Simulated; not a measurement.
# HfWC2: the cost of one run

Method: DFT PBE, scalar-relativistic, plane waves, PAW.

## (1) The structure to begin with

The cell holds 16 atoms (C8Hf4W4): a = 6.573 Å, b = 6.573 Å, c = 6.573 Å, α = 60.00°, β = 60.00°, γ = 60.00°.

The sites of an ideal rock salt lattice, at a guessed lattice constant, take 4 W, 4 Hf; 8 C (sublattices apart by semicolons), with a shake of 0.02 Å. Warren-Cowley parameters of the first shell (negative: unlike neighbours preferred): Hf-W +0.00. In a cell this small the draw can fall short of the order aimed at.

Structure file:

```
CELL_PARAMETERS angstrom
-4.64770 4.64770 0.00000
-4.64770 0.00000 4.64770
0.00000 4.64770 4.64770
ATOMIC_POSITIONS crystal
C 0.75236 0.74327 0.75138
C 0.25091 0.74884 0.74819
C 0.74870 0.25345 0.74802
C 0.75412 0.74482 0.25734
C 0.25236 0.24893 0.74948
C 0.25151 0.75155 0.24688
C 0.75501 0.24971 0.24536
C 0.24713 0.24941 0.24690
Hf 0.50108 0.49991 0.99642
Hf 0.50233 0.00158 0.50045
Hf 0.99344 0.49902 0.50001
Hf 0.50466 0.49654 0.50185
W 0.00164 0.00068 0.00250
W 0.50053 0.00036 0.00221
W 0.99785 0.49685 0.00353
W 0.99931 0.00430 0.49698
```

## (2) Relaxation without symmetry, coarse mesh

A cheap relaxation: coarse mesh, no symmetry, loose thresholds.

File input.yaml:

```yaml
crystal:
  lattice:
    - [-4.6477, 4.6477, 0.0]
    - [-4.6477, 0.0, 4.6477]
    - [0.0, 4.6477, 4.6477]
  atoms:
    - { symbol: C, position: [0.7523557997, 0.7432701497, 0.7513799357] }
    - { symbol: C, position: [0.2509060188, 0.7488384058, 0.7481905667] }
    - { symbol: C, position: [0.7487024028, 0.2534509993, 0.7480223923] }
    - { symbol: C, position: [0.7541206461, 0.7448198483, 0.2573404991] }
    - { symbol: C, position: [0.252364233, 0.2489283206, 0.7494827728] }
    - { symbol: C, position: [0.2515111153, 0.7515486958, 0.2468794876] }
    - { symbol: C, position: [0.7550071745, 0.2497140592, 0.2453583193] }
    - { symbol: C, position: [0.2471326552, 0.2494066715, 0.2468971399] }
    - { symbol: Hf, position: [0.5010837249, 0.499907194, 0.9964217848] }
    - { symbol: Hf, position: [0.5023262084, 0.0015751066, 0.5004539918] }
    - { symbol: Hf, position: [0.9934416732, 0.4990189238, 0.5000129159] }
    - { symbol: Hf, position: [0.5046561856, 0.4965359024, 0.5018463991] }
    - { symbol: W, position: [0.0016417511, 0.0006770038, 0.0025004284] }
    - { symbol: W, position: [0.5005280362, 0.0003552917, 0.0022065877] }
    - { symbol: W, position: [0.9978482714, 0.4968507709, 0.0035267932] }
    - { symbol: W, position: [0.9993107758, 0.0042953482, 0.4969766915] }
  symmetry: { detect: false }
basis:
  ecutwfc: 420
kpoints:
  mp_grid: { grid: [3, 3, 3], shift: [0.0, 0.0, 0.0] }
hamiltonian:
  xc: pbe
scf:
  occupations: { method: gaussian, width: 0.1 }
  lower_state_search: "off"
output:
  forces: true
  stress: true
  eigenvalues: true
relax:
  adjacent_minimum: "off"
  f_tol: 0.04
  max_steps: 50
  cell: { stress_tol: 0.3 }
```

The run is started by

```console
$ dft run input.yaml --threads 4 --pin off --max-ram 9216MiB --backend cpu --events-out ev --progress --plain --runs-dir out
```

**Question.** How long does this run take on 4 threads of Intel Xeon at 2.50GHz (Skylake/Cascade Lake), shared host, and how much memory does it need?

About 5.1 min, with a peak of 0.99 GiB.
